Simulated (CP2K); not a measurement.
# One shape, several levels: SrO (SMILES [O][Sr])

Aim: a comparison of 3 runs (PBE0/TZV2P-MOLOPT-PBE0-GTH, PM6, GFN2-xTB) of SrO. 

The results are computed with CP2K 2026.2.

8 further runs of the same task are left out: 6 that didn't finish, 2 set aside as unsound or not needed.

## Step 1: The molecule

The species is SrO (2 atoms), meant as a singlet with charge 0. As SMILES, `[O][Sr]`. The O1–Sr2 distance was set to 2.199 Å, away from the relaxed value.

Bond lengths: O1–Sr2 2.199 Å.

## Step 2: A single-point energy at PBE0/TZV2P-MOLOPT-PBE0-GTH (core potential) (run 1)

Input file molecule.xyz:

```xyz
2

O      0.000000     0.000000    -0.241340
Sr     0.000000     0.000000     1.957660
```

Input file molecule.inp:

```
&GLOBAL
    PROJECT molecule
    RUN_TYPE ENERGY
    PRINT_LEVEL MEDIUM
&END GLOBAL

&FORCE_EVAL
    METHOD QS
    &DFT
        BASIS_SET_FILE_NAME BASIS_MOLOPT_UZH
        BASIS_SET_FILE_NAME BASIS_ADMM_UZH
        POTENTIAL_FILE_NAME POTENTIAL_UZH
        &QS
            METHOD GPW
            EPS_DEFAULT 1.0E-10
        &END QS
        &MGRID
            CUTOFF 400
            REL_CUTOFF 50
            NGRIDS 4
        &END MGRID
        &POISSON
            PERIODIC NONE
            POISSON_SOLVER MULTIPOLE
        &END POISSON
        &SCF
            SCF_GUESS ATOMIC
            EPS_SCF 1.0E-06
            MAX_SCF 30
            &OT
                MINIMIZER DIIS
                PRECONDITIONER FULL_ALL
            &END OT
            &OUTER_SCF
                EPS_SCF 1.0E-06
                MAX_SCF 5
            &END OUTER_SCF
        &END SCF
        &XC
            &XC_FUNCTIONAL
                &PBE
                    SCALE_X 0.75
                    SCALE_C 1.0
                &END PBE
            &END XC_FUNCTIONAL
            &HF
                FRACTION 0.25
                &SCREENING
                    EPS_SCHWARZ 1.0E-09
                &END SCREENING
                &MEMORY
                    MAX_MEMORY 1050
                &END MEMORY
            &END HF
        &END XC
        &AUXILIARY_DENSITY_MATRIX_METHOD
            ADMM_TYPE ADMMS
            EXCH_CORRECTION_FUNC PBEX
        &END AUXILIARY_DENSITY_MATRIX_METHOD
        &PRINT
            &MOMENTS
                PERIODIC F
                REFERENCE COM
                MAX_MOMENT 1
            &END MOMENTS
            &MO_CUBES
                NLUMO 3
                NHOMO -1
                WRITE_CUBE F
            &END MO_CUBES
            &HIRSHFELD OFF
            &END HIRSHFELD
        &END PRINT
    &END DFT
    &SUBSYS
        &CELL
            ABC 9.4 9.4 11.6
            PERIODIC NONE
        &END CELL
        &TOPOLOGY
            COORD_FILE_NAME molecule.xyz
            COORD_FILE_FORMAT XYZ
            &CENTER_COORDINATES
            &END CENTER_COORDINATES
        &END TOPOLOGY
        &KIND O
            BASIS_SET ORB TZV2P-MOLOPT-PBE0-GTH-q6
            BASIS_SET AUX_FIT admm-tzp-q6
            POTENTIAL GTH-PBE0-q6
        &END KIND
        &KIND Sr
            BASIS_SET ORB TZV2P-MOLOPT-PBE0-GTH-q10
            BASIS_SET AUX_FIT admm-tzp-q10
            POTENTIAL GTH-PBE0-q10
        &END KIND
    &END SUBSYS
&END FORCE_EVAL
```

Started as:

```console
$ OMP_NUM_THREADS=1 cp2k.psmp -i molecule.inp -o molecule.out
```

Log:

```text
CP2K| version string:                                       CP2K version 2026.2
[...]
 GLOBAL| Method name                                                        CP2K
[...]
 GLOBAL| Run type                                                         ENERGY
[...]
 DFT| Spin restricted Kohn-Sham (RKS) calculation                            RKS
 DFT| Multiplicity                                                             1
[...]
 DFT| Charge                                                                   0
[...]
 FUNCTIONAL| PBE:
 QS| Method:                                                                 GPW
[...]
 QS| Density cutoff [a.u.]:                                                200.0
[...]
 QS| Relative density cutoff [a.u.]:                                        25.0
[...]
                             - Atoms:                                          2
[...]
                             - Spherical basis functions:                     52
[...]
 Number of electrons:                                                         16
[...]
     1 OT DIIS     0.15E+00    2.5     0.36875999       -45.1082196051 -4.51E+01
[...]
  *** SCF run converged in    16 steps ***
[...]
  Overlap energy of the core charge distribution:               0.00000000000019
  Self energy of the core charge distribution:               -100.00641587943524
  Core Hamiltonian energy:                                     24.54799221346513
  Hartree energy:                                              36.62978964668460
  Exchange-correlation energy:                                 -5.94819533423610
  Hartree-Fock Exchange energy:                                -1.81939743157401
  Total energy:                                               -46.59622678509543
[...]
 HOMO - LUMO gap [eV] :    2.269486
 ENERGY| Total FORCE_EVAL ( QS ) energy [hartree]            -46.596226785095432
[...]
```

Run time: 1.8 min. Hardware: 1 thread of Arm Neoverse V2, shared host; peak memory 0.97 GiB.

## Step 3: The energy at PM6 (run 2)

molecule.xyz is that of step 2.

Input file run.inp:

```
&FORCE_EVAL
 METHOD QS
 &DFT
  CHARGE 0
  MULTIPLICITY 1
  &QS
   METHOD PM6
   EPS_DEFAULT 1.0E-10
   &SE
    &COULOMB
     CUTOFF [angstrom] 50
     RC_RANGE [angstrom] 0
    &END COULOMB
    &EXCHANGE
     CUTOFF [angstrom] 50
     RC_RANGE [angstrom] 0
    &END EXCHANGE
   &END SE
  &END QS
  &POISSON
   PERIODIC NONE
   POISSON_SOLVER ANALYTIC
  &END POISSON
  &SCF
   SCF_GUESS ATOMIC
   EPS_SCF 1.0E-07
   MAX_SCF 150
   &DIAGONALIZATION
    ALGORITHM STANDARD
   &END DIAGONALIZATION
   &MIXING
    METHOD DIRECT_P_MIXING
    ALPHA 0.4
   &END MIXING
  &END SCF
  &PRINT
   &MOMENTS
    PERIODIC F
    REFERENCE COM
    MAX_MOMENT 1
   &END MOMENTS
   &MO ON
    ENERGIES T
    OCCUPATION_NUMBERS T
    NDIGITS 6
    &EACH
     QS_SCF 0
    &END EACH
    ADD_LAST NUMERIC
   &END MO
   &HIRSHFELD OFF
   &END HIRSHFELD
  &END PRINT
 &END DFT
 &SUBSYS
  &CELL
   ABC [angstrom] 12 12 14.2
   PERIODIC NONE
  &END CELL
  &TOPOLOGY
   COORD_FILE_NAME molecule.xyz
   COORD_FILE_FORMAT XYZ
   &CENTER_COORDINATES
   &END CENTER_COORDINATES
  &END TOPOLOGY
 &END SUBSYS
&END FORCE_EVAL

&GLOBAL
 PROJECT run
 RUN_TYPE ENERGY
 PRINT_LEVEL MEDIUM
&END GLOBAL
```

Started as:

```console
$ OMP_NUM_THREADS=1 cp2k.psmp -i run.inp -o run.out
```

Log:

```text
CP2K| version string:                                       CP2K version 2026.2
[...]
 GLOBAL| Method name                                                        CP2K
[...]
 GLOBAL| Run type                                                         ENERGY
[...]
                             - Atoms:                                          2
[...]
                             - Spherical basis functions:                      8
[...]
 Number of electrons:                                                          8
[...]
     1 P_Mix/Diag. 0.40E+00    0.0     0.48383917       -10.1791304272 -1.02E+01
[...]
    19 DIIS/Diag.  0.10E-07    0.0     0.00000004       -11.2744263032 -2.13E-14
  *** SCF run converged in    19 steps ***
  Core-core repulsion energy [eV]:                             58.80479483114271
  Core Hamiltonian energy [eV]:                              -549.20215209658329
  Two-electron integral energy [eV]:                          367.20923073529326
  Electronic energy [eV]:                                    -365.59753672893663
  Total energy [eV]:                                         -306.79274189779386
  Atomic reference energy [eV]:                               307.65715482118873
  Heat of formation [kcal/mol]:                                19.93383714581256
[...]
 SE_DIPOLE| Moment [Debye]          0.00000000       0.00000000     -11.81882780
 SE_DIPOLE| Derivative [a.u.]       0.00000000       0.00000000       0.00000000
 ENERGY| Total FORCE_EVAL ( QS ) energy [hartree]            -11.274426303161917
[...]
```

Run time: 0.22 s. Hardware: 1 thread of Arm Neoverse V2, shared host.

## Step 4: The energy at GFN2-xTB (run 3)

Input file calc.inp:

```
&GLOBAL
  PROJECT calc
  RUN_TYPE ENERGY
  PRINT_LEVEL MEDIUM
&END GLOBAL

&FORCE_EVAL
  METHOD QUICKSTEP
  &DFT
    &QS
      METHOD XTB
      EPS_DEFAULT 1.0E-10
      &XTB
        GFN_TYPE TBLITE
        &TBLITE
          METHOD GFN2
        &END TBLITE
        CHECK_ATOMIC_CHARGES F
      &END XTB
    &END QS
    &POISSON
      PERIODIC NONE
      POISSON_SOLVER ANALYTIC
    &END POISSON
    &SCF
      SCF_GUESS ATOMIC
      EPS_SCF 1.0E-06
      MAX_SCF 150
      ADDED_MOS 8
      &DIAGONALIZATION
        ALGORITHM STANDARD
      &END DIAGONALIZATION
      &MIXING
        METHOD DIRECT_P_MIXING
        ALPHA 0.4
      &END MIXING
      &SMEAR ON
        METHOD FERMI_DIRAC
        ELECTRONIC_TEMPERATURE [K] 300
      &END SMEAR
    &END SCF
    &PRINT
      &MOMENTS
        PERIODIC F
        REFERENCE COM
        MAX_MOMENT 1
      &END MOMENTS
      &MO ON
        ENERGIES T
        OCCUPATION_NUMBERS T
        NDIGITS 6
        &EACH
          QS_SCF 0
        &END EACH
        ADD_LAST NUMERIC
      &END MO
      &HIRSHFELD OFF
      &END HIRSHFELD
    &END PRINT
  &END DFT
  &SUBSYS
    &CELL
      ABC 10 10 12.2
      PERIODIC NONE
    &END CELL
    &COORD
      O      0.000000     0.000000    -0.241340
      Sr     0.000000     0.000000     1.957660
    &END COORD
    &TOPOLOGY
      &CENTER_COORDINATES
      &END CENTER_COORDINATES
    &END TOPOLOGY
  &END SUBSYS
&END FORCE_EVAL
```

Started as:

```console
$ OMP_NUM_THREADS=1 cp2k.psmp -i calc.inp -o calc.out
```

Log:

```text
CP2K| version string:                                       CP2K version 2026.2
[...]
 GLOBAL| Method name                                                        CP2K
[...]
 GLOBAL| Run type                                                         ENERGY
[...]
                             - Atoms:                                          2
[...]
                             - Spherical basis functions:                     13
[...]
 Number of electrons:                                                          8
[...]
  *** SCF run converged in    48 steps ***
[...]
  Fermi energy:                                                -0.35711956056249
[...]
 TB_DIPOLE| Moment [Debye]          0.00000000       0.00000000       5.37012113
 TB_DIPOLE| Derivative [a.u.]       0.00000000       0.00000000       0.00000000
[...]
 ENERGY| Total FORCE_EVAL ( QS ) energy [hartree]             -4.473546152787988
[...]
```

It took 0.26 s on 1 thread of Arm Neoverse V2, shared host.

## Step 5: All runs side by side

| run | level | core potential | scheme | energy (Eh) | dipole moment (D) | HOMO energy (eV) | LUMO energy (eV) | wall time |
| --- | --- | --- | --- | --- | --- | --- | --- | --- |
| 1 | PBE0/TZV2P-MOLOPT-PBE0-GTH (core potential) | GTH-PBE0 | GPW | -46.596227 | 10.32 | -4.18 | -1.91 | 1.8 min |
| 2 | PM6 | – | – | -11.274426 | 11.82 | -6.86 | – | 0.22 s |
| 3 | GFN2-xTB | – | – | -4.473546 | 5.37 | -10.29 | -9.16 | 0.26 s |

## Step 6: Outcome

```
                                        quantity         value
                             run 3: total energy   -4.47355 Eh
run 3: dipole moment (from atomic charges alone)        5.37 D
                              run 3: HOMO energy     -10.29 eV
                              run 3: LUMO energy      -9.16 eV
                            run 3: HOMO–LUMO gap       1.12 eV
                        run 3: dispersion energy  -1.94 kJ/mol
```

The dipole moment (its size) runs from 5.37 D (GFN2-xTB) to 11.82 D (PM6). Some of these are taken from atomic charges alone. Force-field and semi-empirical energies have zeros of their own, so their totals don't compare. All runs together took 1.8 min, the longest 1.8 min.
